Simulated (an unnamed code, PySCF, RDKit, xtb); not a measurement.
# [Si2N2H7]+: a search for the lowest isomer, part 3 of 3

Task: start from the formula [Si2N2H7]+ (charge +1), draw up candidate structures, narrow them down in stages, and characterise the one that lies lowest at 298.15 K.

xtb, the unnamed code and PySCF; isolated molecules. The steps go on from the part before.

### 15 Frequencies after a tight-binding relaxation (GFN2-xTB)

Contents of start.xyz:

```xyz
11
c670a
N      1.211948    -2.376709     1.613945
N      0.629356    -0.873949    -0.239522
Si     1.679393    -2.443269    -0.052414
Si     0.220285    -0.956750     1.611464
H      1.453210    -2.999152     2.381609
H      1.083574    -3.497400    -0.902561
H      3.076973    -2.103295    -0.399033
H     -0.177008    -0.957055    -0.872386
H      1.142284    -0.034605    -0.539606
H      0.751264     0.266091     2.253087
H     -1.242788    -1.127331     1.750260
```

The run is started by

```console
$ xtb start.xyz --gfn 2 --ohess tight --chrg 1
```

Output (excerpt; [...] marks lines left out):

```text
[...]
         ::                     SUMMARY                     ::
         :::::::::::::::::::::::::::::::::::::::::::::::::::::
         :: total energy             -12.534195541115 Eh    ::
         :: gradient norm              0.000038216290 Eh/a0 ::
         :: HOMO-LUMO gap              4.151869325921 eV    ::
         ::.................................................::
         :: SCC energy               -12.668223776204 Eh    ::
         :: -> isotropic ES            0.125809678059 Eh    ::
         :: -> anisotropic ES          0.001455482124 Eh    ::
         :: -> anisotropic XC         -0.006545949829 Eh    ::
         :: -> dispersion             -0.005969447522 Eh    ::
         :: repulsion energy           0.134028235089 Eh    ::
         :: add. restraining           0.000000000000 Eh    ::
         :: total charge               1.000000000000 e     ::
         :::::::::::::::::::::::::::::::::::::::::::::::::::::
[...]
          | TOTAL ENERGY              -12.534195541118 Eh   |
          | TOTAL ENTHALPY            -12.450974799018 Eh   |
          | TOTAL FREE ENERGY         -12.486534300586 Eh   |
          | GRADIENT NORM               0.000038281170 Eh/α |
[...]
```

### 16 Electronic excitations (TD-B3LYP/def2-SVPD)

An in-house driver calls PySCF's response routines at TD-B3LYP/def2-SVPD; it has no typed input.

Output:

```text
coarse grid: 9712 points
cycle   1  E = -692.1800510056  dE =  4.841e-01  |g| = 5.050e-01  |ddm| = 4.167e+00
cycle   2  E = -692.1097272888  dE =  7.032e-02  |g| = 7.460e-01  |ddm| = 1.398e+00
cycle   3  E = -692.2349719647  dE = -1.252e-01  |g| = 9.220e-02  |ddm| = 7.873e-01
cycle   4  E = -692.2370916466  dE = -2.120e-03  |g| = 2.580e-02  |ddm| = 1.514e-01
cycle   5  E = -692.2372189660  dE = -1.273e-04  |g| = 9.902e-03  |ddm| = 3.917e-02
cycle   6  E = -692.2372408338  dE = -2.187e-05  |g| = 2.116e-03  |ddm| = 1.369e-02
cycle   7  E = -692.2372419621  dE = -1.128e-06  |g| = 1.690e-04  |ddm| = 3.705e-03
final grid: 83440 points
cycle   8  E = -692.3183811751  dE = -1.438e-05  |g| = 3.938e-03  |ddm| = 4.335e-02
cycle   9  E = -692.3183759646  dE =  5.210e-06  |g| = 6.289e-03  |ddm| = 9.571e-03
cycle  10  E = -692.3183846704  dE = -8.706e-06  |g| = 2.464e-04  |ddm| = 5.821e-03
cycle  11  E = -692.3183846789  dE = -8.457e-09  |g| = 1.848e-04  |ddm| = 4.986e-04
cycle  12  E = -692.3183846861  dE = -7.259e-09  |g| = 3.514e-05  |ddm| = 2.177e-04
cycle  13  E = -692.3183846864  dE = -3.045e-10  |g| = 6.649e-06  |ddm| = 5.558e-05
converged SCF energy = -692.3183846864

Static polarisability (au): isotropic 57.302, principal 52.494 53.248 66.163

Singlet excitations
state   eV       nm        f      main configurations
  1   5.3358    232.4   0.00735   H->L 0.99
  2   6.7023    185.0   0.00060   H->L+1 0.99
  3   7.0269    176.4   0.00000   H->L+2 0.97
  4   7.5820    163.5   0.00030   H-2->L 0.99
  5   7.7203    160.6   0.00000   H-1->L 0.94
  6   7.9798    155.4   0.00000   H->L+4 0.95
  7   8.1375    152.4   0.02512   H->L+3 0.67, H-3->L 0.31
  8   8.2530    150.2   0.02235   H->L+5 0.96

Triplet excitations (Tamm-Dancoff, eV): 5.1350 6.5153 6.7394
```

The roots found:

```csv
excited state,energy (eV),strength
1,5.336,0.0073
2,6.702,0.0006
3,7.027,0.0000
4,7.582,0.0003
5,7.720,0.0000
6,7.980,0.0000
7,8.137,0.0251
8,8.253,0.0223
```

### 17 NMR shieldings (GIAO PBE0/pcSseg-1)

An in-house driver calls PySCF's response routines at GIAO PBE0/pcSseg-1; it has no typed input.

Output:

```text
coarse grid: 9712 points
cycle   1  E = -692.0601276042  dE =  5.018e-01  |g| = 4.527e-01  |ddm| = 2.957e+00
cycle   2  E = -692.0252166487  dE =  3.491e-02  |g| = 6.109e-01  |ddm| = 8.145e-01
cycle   3  E = -692.1040999405  dE = -7.888e-02  |g| = 7.838e-02  |ddm| = 5.673e-01
cycle   4  E = -692.1054724955  dE = -1.373e-03  |g| = 1.818e-02  |ddm| = 9.059e-02
cycle   5  E = -692.1055202419  dE = -4.775e-05  |g| = 8.366e-03  |ddm| = 1.544e-02
cycle   6  E = -692.1055346947  dE = -1.445e-05  |g| = 1.606e-03  |ddm| = 6.743e-03
cycle   7  E = -692.1055352073  dE = -5.127e-07  |g| = 2.204e-04  |ddm| = 1.260e-03
final grid: 83440 points
cycle   8  E = -692.1210532043  dE = -1.379e-05  |g| = 6.335e-03  |ddm| = 1.156e-02
cycle   9  E = -692.1210431827  dE =  1.002e-05  |g| = 9.405e-03  |ddm| = 1.174e-02
cycle  10  E = -692.1210616253  dE = -1.844e-05  |g| = 3.709e-04  |ddm| = 7.021e-03
cycle  11  E = -692.1210616367  dE = -1.141e-08  |g| = 2.369e-04  |ddm| = 3.957e-04
cycle  12  E = -692.1210616483  dE = -1.151e-08  |g| = 3.967e-05  |ddm| = 1.770e-04
cycle  13  E = -692.1210616485  dE = -2.806e-10  |g| = 3.673e-06  |ddm| = 3.162e-05
converged SCF energy = -692.1210616485

GIAO shielding tensors (ppm)
atom      isotropic    diamagn.    paramagn.     s11        s22        s33       span
  0 N      233.522     325.205     -91.683    193.833    229.137    277.597     83.764
  1 N      230.395     326.163     -95.769    210.362    235.644    245.177     34.814
  2 Si     340.603     877.269    -536.666    307.699    333.787    380.323     72.624
  3 Si     340.605     878.937    -538.332    307.699    333.787    380.328     72.630
  4 H       29.771      26.560       3.211     22.200     24.350     42.763     20.563
  5 H       25.239      26.148      -0.909     22.373     22.620     30.725      8.352
  6 H       25.239      26.199      -0.960     22.373     22.621     30.724      8.351
  7 H       27.810      33.221      -5.411     21.845     23.082     38.503     16.658
  8 H       27.811      33.344      -5.533     21.845     23.083     38.505     16.660
  9 H       25.239      28.388      -3.149     22.373     22.621     30.724      8.351
 10 H       25.239      28.337      -3.098     22.372     22.620     30.725      8.352
```

Isotropic shieldings (absolute, not shifts):

```csv
atoms,shielding (ppm)
N1,233.5
N2,230.4
Si3,340.6
Si4,340.6
H5,29.77
H6,25.24
H7,25.24
H8,27.81
H9,27.81
H10,25.24
H11,25.24
```

### 18 One electron fewer at the same geometry (PBE0/def2-TZVPD)

Contents of input.yaml:

```yaml
crystal:
  periodic: [false, false, false]
  atoms:
    - {symbol: N, position_ang: [1.211948, -2.376709, 1.613945]}
    - {symbol: "N", position_ang: [0.629356, -0.873949, -0.239522]}
    - {symbol: Si, position_ang: [1.679393, -2.443269, -0.052414]}
    - {symbol: Si, position_ang: [0.220285, -0.956750, 1.611464]}
    - {symbol: H, position_ang: [1.453210, -2.999152, 2.381609]}
    - {symbol: H, position_ang: [1.083574, -3.497400, -0.902561]}
    - {symbol: H, position_ang: [3.076973, -2.103295, -0.399033]}
    - {symbol: H, position_ang: [-0.177008, -0.957055, -0.872386]}
    - {symbol: H, position_ang: [1.142284, -0.034605, -0.539606]}
    - {symbol: H, position_ang: [0.751264, 0.266091, 2.253087]}
    - {symbol: H, position_ang: [-1.242788, -1.127331, 1.750260]}
basis:
  gaussian: {orbitals: def2-TZVPD}
total_charge: 2
magnetization: {spin_polarized: true, initial_magnetization: 1}
hamiltonian: {xc: pbe0}
```

The run is started by

```console
$ dft run input.yaml --threads 2 --pin off --max-ram 4350MiB --events-out events.jsonl --progress --plain --runs-dir runs
```

Output (excerpt; [...] marks lines left out):

```text
Warning: RAYON_NUM_THREADS=2 ignored (pool sized by the plan → 2); use --threads N
Functional definition: PBE0
  name "PBE0"
[...]
1307 factors; their error is unknown
[...]
mean field -18821.80780479 eV, -691.6886789465 hartree, gradient 3.4e-5 eV, S^2 0.759450; 0 other end points of the search recorded, 0 dependent functions left out
reference -18821.80783808 eV, -691.6886801697 hartree; 24, 23 occupied and 199, 200 virtual orbitals, 1307 factors
Total energy: -18821.80783808 eV, -691.6886801697 hartree
```

Wall time 13 s (2 threads of Intel Xeon Platinum 8259CL at 2.50GHz (Skylake/Cascade Lake), shared host); peak memory 0.74 GiB.

Difference from the parent: 14.77 eV.

### 19 One electron more at the same geometry (PBE0/def2-TZVPD)

Contents of input.yaml:

```yaml
crystal:
  periodic: [false, false, false]
  atoms:
    - symbol: "N"
      position_ang: [1.211948, -2.376709, 1.613945]
    - symbol: N
      position_ang: [0.629356, -0.873949, -0.239522]
    - symbol: Si
      position_ang: [1.679393, -2.443269, -0.052414]
    - symbol: Si
      position_ang: [0.220285, -0.956750, 1.611464]
    - symbol: H
      position_ang: [1.453210, -2.999152, 2.381609]
    - symbol: H
      position_ang: [1.083574, -3.497400, -0.902561]
    - symbol: H
      position_ang: [3.076973, -2.103295, -0.399033]
    - symbol: H
      position_ang: [-0.177008, -0.957055, -0.872386]
    - symbol: H
      position_ang: [1.142284, -0.034605, -0.539606]
    - symbol: H
      position_ang: [0.751264, 0.266091, 2.253087]
    - symbol: H
      position_ang: [-1.242788, -1.127331, 1.750260]
basis:
  gaussian: {orbitals: def2-TZVPD}
magnetization: {spin_polarized: true, initial_magnetization: 1}
scf: {lower_state_search: "off"}
hamiltonian: {xc: pbe0}
```

The run is started by

```console
$ dft run input.yaml --threads 2 --pin off --max-ram 4350MiB --events-out events.jsonl --progress --plain --runs-dir runs
```

Output (excerpt; [...] marks lines left out):

```text
Warning: RAYON_NUM_THREADS=2 ignored (pool sized by the plan → 2); use --threads N
Functional definition: PBE0
  name "PBE0"
[...]
1307 factors; their error is unknown
[...]
mean field -18840.86676414 eV, -692.3890827839 hartree, gradient 4.9e-6 eV, S^2 0.754552; 0 other end points of the search recorded, 0 dependent functions left out
reference -18840.86681412 eV, -692.3890846208 hartree; 25, 24 occupied and 198, 199 virtual orbitals, 1307 factors
Total energy: -18840.86681412 eV, -692.3890846208 hartree
Checks for a lower state left out: stability, starts, cluster_reference, orbital_swaps, neighbouring_geometries, increment
```

It took 12 s on 2 threads of Intel Xeon Platinum 8259CL at 2.50GHz (Skylake/Cascade Lake), shared host; peak memory 0.69 GiB.

Parent less the species with the added electron: 4.29 eV.

### 20 The triplet at the same geometry (PBE0/def2-TZVPD)

input.yaml: that of step 19 with these lines changed.

```diff
@@ -1 +1,3 @@
+basis:
+  gaussian: {orbitals: def2-TZVPD}
 crystal:
@@ -5,3 +7,3 @@
       position_ang: [1.211948, -2.376709, 1.613945]
-    - symbol: N
+    - symbol: "N"
       position_ang: [0.629356, -0.873949, -0.239522]
@@ -25,6 +27,4 @@
       position_ang: [-1.242788, -1.127331, 1.750260]
-basis:
-  gaussian: {orbitals: def2-TZVPD}
-magnetization: {spin_polarized: true, initial_magnetization: 1}
-scf: {lower_state_search: "off"}
+total_charge: 1
+magnetization: {spin_polarized: true, initial_magnetization: 2}
 hamiltonian: {xc: pbe0}
```

The run is started by

```console
$ dft run input.yaml --threads 2 --pin off --max-ram 4350MiB --events-out events.jsonl --progress --plain --runs-dir runs
```

Output (excerpt; [...] marks lines left out):

```text
Warning: RAYON_NUM_THREADS=2 ignored (pool sized by the plan → 2); use --threads N
Functional definition: PBE0
  name "PBE0"
[...]
1307 factors; their error is unknown
[...]
mean field -18831.38783991 eV, -692.0407387436 hartree, gradient 1.1e-5 eV, S^2 2.010270; 0 other end points of the search recorded, 0 dependent functions left out
reference -18831.38788818 eV, -692.0407405173 hartree; 25, 23 occupied and 198, 200 virtual orbitals, 1307 factors
Total energy: -18831.38788818 eV, -692.0407405173 hartree
```

It took 17 s on 2 threads of Intel Xeon Platinum 8259CL at 2.50GHz (Skylake/Cascade Lake), shared host; peak memory 0.75 GiB.

It lies 5.19 eV above the singlet.

### 21 Outcome

The summary covers parts 1 to 3.

```
                                                     quantity                                                                                  value
                                       lowest structure found                                                [NH]1[SiH2][NH2][SiH2]1 ‡, singlet, C2v
                                                next finalist                                [NH2+]=[SiH]N[SiH3], singlet, 14.4 kcal/mol higher in G
                    share at equilibrium, among the finalists                                                                                100.0 %
                                                       funnel  138 starts, 104 minima at GFN2-xTB, 18 screening runs, 2 rescued, 4 relaxed, 3 ranked
harmonic wavenumbers, lowest and highest (r2SCAN-D4/def2-SVP)                                                                      125 and 3622 cm⁻¹
                          rotational constants, same geometry                                                           0.2705, 0.1342, 0.09759 cm⁻¹
                                HOMO energy (PBE0/def2-TZVPD)                                                                              -12.72 eV
                                LUMO energy (PBE0/def2-TZVPD)                                                                               -5.84 eV
                              HOMO–LUMO gap (PBE0/def2-TZVPD)                                                                                6.89 eV
                       lowest excitation (TD-B3LYP/def2-SVPD)                                                                    5.34 eV (f = 0.007)
                 strongest of the states computed, same level                                                                    8.14 eV (f = 0.025)
          lowest triplet excitation, same level, Tamm-Dancoff                                                                                5.13 eV
                                   vertical ionisation energy                                                                               14.77 eV
               vertical recombination energy (electron added)                                                                                4.29 eV
                                vertical triplet less singlet                                                                               +5.19 eV
```

The lowest structure found is `[NH]1[SiH2][NH2][SiH2]1` ‡. The margin of 14.4 kcal/mol over the next finalist is beyond the usual error of the last level; it says nothing of structures that weren't ranked. GFN2-xTB, HF/STO-3G, r2SCAN-D4/def2-SVP, r2SCAN-D4/def2-SVP, relaxed, HF/def2-SVP and MP2/def2-SVP already put its bonding pattern lowest among the structures in one piece. 2 minima inside the window were never screened. Lowest found is not proven lowest: the search is finite, and each finalist counts with one conformer. Patterns outside the rules of the enumeration were met only by chance.

‡ marks the bonded skeleton alone, with all bonds drawn single: no Lewis structure was assigned that passes a check against the bond lengths.
